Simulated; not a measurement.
# NbN: the cost of one run

Computed with an electronic-structure code (DFT, PBE, plane-wave PAW, default files, scalar-relativistic, unless a step's input says otherwise).

2 further runs of the same task are left out: 2 that didn't finish.

**1. Starting point**

The structure is hexagonal, space group P6_3/mmc (No. 194). The conventional cell has a = 2.967 Å, b = 2.967 Å, c = 5.538 Å, α = 90.00°, β = 90.00°, γ = 120.00°. Nb (site symmetry -6m2) is surrounded by 6 N at 2.20 Å. N (site symmetry -3m) has 6 Nb at 2.20 Å as nearest neighbours.

Structure file:

```xyz
4
Lattice="2.9670 0.0000 0.0000 -1.4835 2.5695 0.0000 0.0000 0.0000 5.5380" Properties=species:S:1:pos:R:3 pbc="T T T"
Nb    0.0000    1.7130    1.3845
Nb    1.4835    0.8565    4.1535
N     0.0000    0.0000    0.0000
N     0.0000    0.0000    2.7690
```

**2. Gradients at the starting positions**

input.yaml reads:

```yaml
crystal:
  lattice:
    - [2.9670011375, 0.0, 0.0]
    - [-1.4835005688, 2.5694983581, 0.0]
    - [0.0, 0.0, 5.538]
  atoms:
    - { symbol: Nb, position: [0.3333333333, 0.6666666667, 0.25], spin: 2.0 }
    - { symbol: Nb, position: [0.6666666667, 0.3333333333, 0.75], spin: 2.0 }
    - { symbol: "N", position: [0.0, 0.0, 0.0] }
    - { symbol: "N", position: [0.0, 0.0, 0.5] }
magnetization:
  spin_polarized: true
kpoints:
  mp_grid: { grid: [12, 12, 6] }
scf:
  occupations: { method: fermi_dirac, width: 0.02 }
hamiltonian:
  xc: pbe
  pseudopotentials: { kind: paw }
output:
  forces: true
  stress: true
  populations: true
  efg:
    quadrupole_moments_barn: { Nb: -0.32, "N": 0.02044 }
    contact_densities: true
```

Started as:

```bash
$ dft run input.yaml --threads 1 --pin off --max-ram 3072MiB --backend cpu --events-out ev --progress --plain --runs-dir out
```

Q: Estimate wall time and peak memory on 1 thread of AMD EPYC 9R14 (Zen 4), shared host.

About 7.9 s, with a peak of 0.52 GiB.
